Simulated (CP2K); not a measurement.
# Two attempts at BSiNH3F (SMILES F[SiH]1BN1)

Aim: energy and forces of BSiNH3F at GFN1-xTB.

Program for the calculation: CP2K 2026.2.

1 further run of the same task is left out (set aside as unsound or not needed).

**1. The structure to begin with**

The species is BSiNH3F (7 atoms), meant as a singlet with charge 0. SMILES: `F[SiH]1BN1`. The shape is that of a GFN2-xTB optimisation.

Bond lengths: F1–Si2 1.628 Å, Si2–B3 1.896 Å, Si2–N4 1.782 Å, B3–N4 1.375 Å, Si2–H5 1.451 Å, B3–H6 1.160 Å, N4–H7 1.007 Å. Some angles: F1–Si2–B3 121.3°, F1–Si2–N4 109.8°, B3–Si2–N4 43.8°, Si2–B3–N4 63.7°, Si2–N4–B3 72.5°, F1–Si2–H5 100.7°, B3–Si2–H5 135.2°, N4–Si2–H5 110.6°, Si2–B3–H6 159.6°, N4–B3–H6 136.7°.

**2. First attempt**

The input, mol.inp:

```
&FORCE_EVAL
  METHOD Quickstep
  &DFT
    &QS
      METHOD XTB
      EPS_DEFAULT 1.0E-10
      &XTB
        GFN_TYPE 1
        CHECK_ATOMIC_CHARGES F
      &END XTB
    &END QS
    &POISSON
      PERIODIC NONE
      POISSON_SOLVER ANALYTIC
    &END POISSON
    &SCF
      SCF_GUESS ATOMIC
      EPS_SCF 1.0E-06
      MAX_SCF 40
      &OT
        MINIMIZER CG
        PRECONDITIONER FULL_ALL
      &END OT
      &OUTER_SCF
        EPS_SCF 1.0E-06
        MAX_SCF 5
      &END OUTER_SCF
    &PRINT
      &MOMENTS
        PERIODIC F
        REFERENCE COM
        MAX_MOMENT 1
      &END MOMENTS
      &MO_CUBES
        NLUMO 1
        NHOMO -1
        WRITE_CUBE F
      &END MO_CUBES
      &HIRSHFELD OFF
      &END HIRSHFELD
    &END PRINT
  &END DFT
  &SUBSYS
    &CELL
      ABC 11.1 10.4 11.8
      PERIODIC NONE
    &END CELL
    &COORD
      F      4.007205     4.001225     5.015035
      Si     4.405325     5.558175     5.275415
      B      5.493605     6.063955     6.743045
      N      6.152955     5.687485     5.597235
      H      4.079485     6.138855     3.986285
      H      5.787125     6.398775     7.813715
      H      7.092795     5.542235     5.264835
    &END COORD
  &END SUBSYS
  &PRINT
    &FORCES ON
    &END FORCES
  &END PRINT
&END FORCE_EVAL

&GLOBAL
  PROJECT_NAME mol
  RUN_TYPE ENERGY_FORCE
  PRINT_LEVEL MEDIUM
&END GLOBAL
```

On the command line:

```sh
OMP_NUM_THREADS=1 cp2k.psmp mol.inp > mol.out
```

Standard output:

```text
Possible matches for unknown subsection

 MOMENTS

   subsection MOMENTS in section %__ROOT__%FORCE_EVAL%DFT%ENERGY_CORRECTION%PRINT score:  110
   subsection MOMENTS in section %__ROOT__%FORCE_EVAL%DFT%REAL_TIME_PROPAGATION%PRINT score:  110
   subsection MOMENTS in section %__ROOT__%FORCE_EVAL%DFT%PRINT score:  110
   subsection MOMENTS_FT in section %__ROOT__%FORCE_EVAL%DFT%REAL_TIME_PROPAGATION%PRINT score:  107
   enum SILENT in section %__ROOT__%GLOBAL%PRINT for keyword _SECTION_PARAMETERS_ score:  106

 *******************************************************************************
 *   ___                                                                       *
 *  /   \                                                                      *
 * [ABORT]                                                                     *
 *  \___/               unknown subsection MOMENTS of section PRINT            *
 *    |                                                                        *
 *  O/|                                                                        *
 * /| |                                                                        *
 * / \                                               input/input_parsing.F:192 *
 *******************************************************************************

 ===== Routine Calling Stack =====

            6 section_vals_parse
            5 section_vals_parse
            4 section_vals_parse
            3 section_vals_parse
            2 section_vals_parse
            1 read_input

Program received signal SIGABRT: Process abort signal.

Backtrace for this error:
#0  0x487f8cb2f957 in ???
#1  0x487fad3e4cac in __pthread_kill_implementation
#2  0x487fad38bfb7 in raise
#3  0x487fad375d37 in abort
#4  0x487f8d202d83 in ???
#5  0x487f8d204297 in ???
#6  0x487f8d373e77 in ???
#7  0x487f8d3738f7 in ???
#8  0x487f8d3738f7 in ???
#9  0x487f8d3738f7 in ???
#10  0x487f8d3738f7 in ???
#11  0x487f8cc49807 in ???
#12  0x487f8d4b4e8b in ???
#13  0x487f8d4b9d0b in ???
#14  0x487f8cbd0db3 in ???
#15  0x487f8cbcef13 in ???
#16  0x487fad376573 in __libc_start_call_main
#17  0x487fad376657 in __libc_start_main_impl
#18  0x487f8cbcf06f in ???
#19  0xffffffffffffffff in ???
```

Run time: 0.49 s. Hardware: 1 thread of Arm Neoverse N1, shared host; peak memory 0.13 GiB.

**3. Diagnosis**

The input was rejected.

The telling line is `\___/               unknown subsection MOMENTS of section PRINT`. What is wrong: a section of the input isn't closed.

**4. The mended input**

The input, calc.inp:

```
&GLOBAL
  PROJECT calc
  RUN_TYPE ENERGY_FORCE
  PRINT_LEVEL MEDIUM
&END GLOBAL

&FORCE_EVAL
  METHOD Quickstep
  &DFT
    ! Quickstep
    &QS
      METHOD XTB
      EPS_DEFAULT 1.0E-10
      &XTB
        GFN_TYPE 1
        CHECK_ATOMIC_CHARGES F
      &END XTB
    &END QS
    &POISSON
      PERIODIC NONE
      POISSON_SOLVER ANALYTIC
    &END POISSON
    ! self-consistent field
    &SCF
      SCF_GUESS ATOMIC
      EPS_SCF 1.0E-06
      MAX_SCF 40
      &OT
        MINIMIZER CG
        PRECONDITIONER FULL_ALL
      &END OT
      &OUTER_SCF
        EPS_SCF 1.0E-06
        MAX_SCF 5
      &END OUTER_SCF
    &END SCF
    ! extra output
    &PRINT
      &MOMENTS
        PERIODIC F
        REFERENCE COM
        MAX_MOMENT 1
      &END MOMENTS
      &MO_CUBES
        NLUMO 1
        NHOMO -1
        WRITE_CUBE F
      &END MO_CUBES
      &HIRSHFELD OFF
      &END HIRSHFELD
    &END PRINT
  &END DFT
  &SUBSYS
    &CELL
      ABC 11.1 10.4 11.8
      PERIODIC NONE
    &END CELL
    &COORD
      F      4.007205     4.001225     5.015035
      Si     4.405325     5.558175     5.275415
      B      5.493605     6.063955     6.743045
      N      6.152955     5.687485     5.597235
      H      4.079485     6.138855     3.986285
      H      5.787125     6.398775     7.813715
      H      7.092795     5.542235     5.264835
    &END COORD
  &END SUBSYS
  ! extra output
  &PRINT
    &FORCES ON
    &END FORCES
  &END PRINT
&END FORCE_EVAL
```

On the command line:

```sh
OMP_NUM_THREADS=1 cp2k.psmp calc.inp > calc.out
```

Standard output:

```text
CP2K| version string:                                       CP2K version 2026.2
[...]
 GLOBAL| Method name                                                        CP2K
[...]
 GLOBAL| Run type                                                   ENERGY_FORCE
[...]
                             - Atoms:                                          7
[...]
                             - Spherical basis functions:                     27
[...]
 Number of electrons:                                                         22
[...]
     1 OT CG       0.15E+00    0.0     0.10362506       -13.1828483158 -1.32E+01
[...]
    14 OT CG       0.12E+00    0.0     0.00000051       -13.2755463670 -1.76E-11
  *** SCF run converged in    14 steps ***
[...]
 TB_DIPOLE| Moment [Debye]          0.44767658       1.69501183       0.45879397
 TB_DIPOLE| Derivative [a.u.]       0.00000000       0.00000000       0.00000000
[...]
 ENERGY| Total FORCE_EVAL ( QS ) energy [hartree]            -13.275546367009120
 FORCES| Atomic forces [hartree/bohr]
 FORCES|   Atom     x               y               z               |f|
 FORCES|      1  1.32350701E-04  1.32928565E-02  2.77361608E-03   1.35797826E-02
 FORCES|      2 -9.23984031E-03 -1.75347660E-02 -1.40753677E-02   2.43096409E-02
 FORCES|      3 -1.75662407E-02  1.10528171E-02  2.77484958E-02   3.46513578E-02
 FORCES|      4  1.72537650E-02 -1.29969212E-02 -3.89738916E-02   4.45598092E-02
 FORCES|      5  1.81136611E-04 -2.84982353E-04  4.82330559E-03   4.83511140E-03
 FORCES|      6  6.08595263E-03  2.44696892E-03  9.24456751E-03   1.13352770E-02
 FORCES|      7  3.15287603E-03  4.02402704E-03  8.45927435E-03   9.88396395E-03
 FORCES| Sum     5.89805982E-17 -1.24032729E-16  5.20417043E-18
 FORCES| Total atomic force                                       1.37440577E-16
[...]
```

It took 0.77 s on 1 thread of Arm Neoverse N1, shared host; peak memory 0.15 GiB.

**5. What came out**

Level: GFN1-xTB.

```
                                 quantity         value
                             total energy  -13.27555 Eh
dipole moment (from atomic charges alone)        1.81 D
                              HOMO energy     -10.52 eV
                        dispersion energy  -4.48 kJ/mol
                 largest force on an atom    2.291 eV/Å
```

In words: The dipole comes from point charges on the atoms alone, without atomic dipoles, so it is partial. The largest force is 2.29 eV/Å: the shape isn't a stationary point for this species at this level.
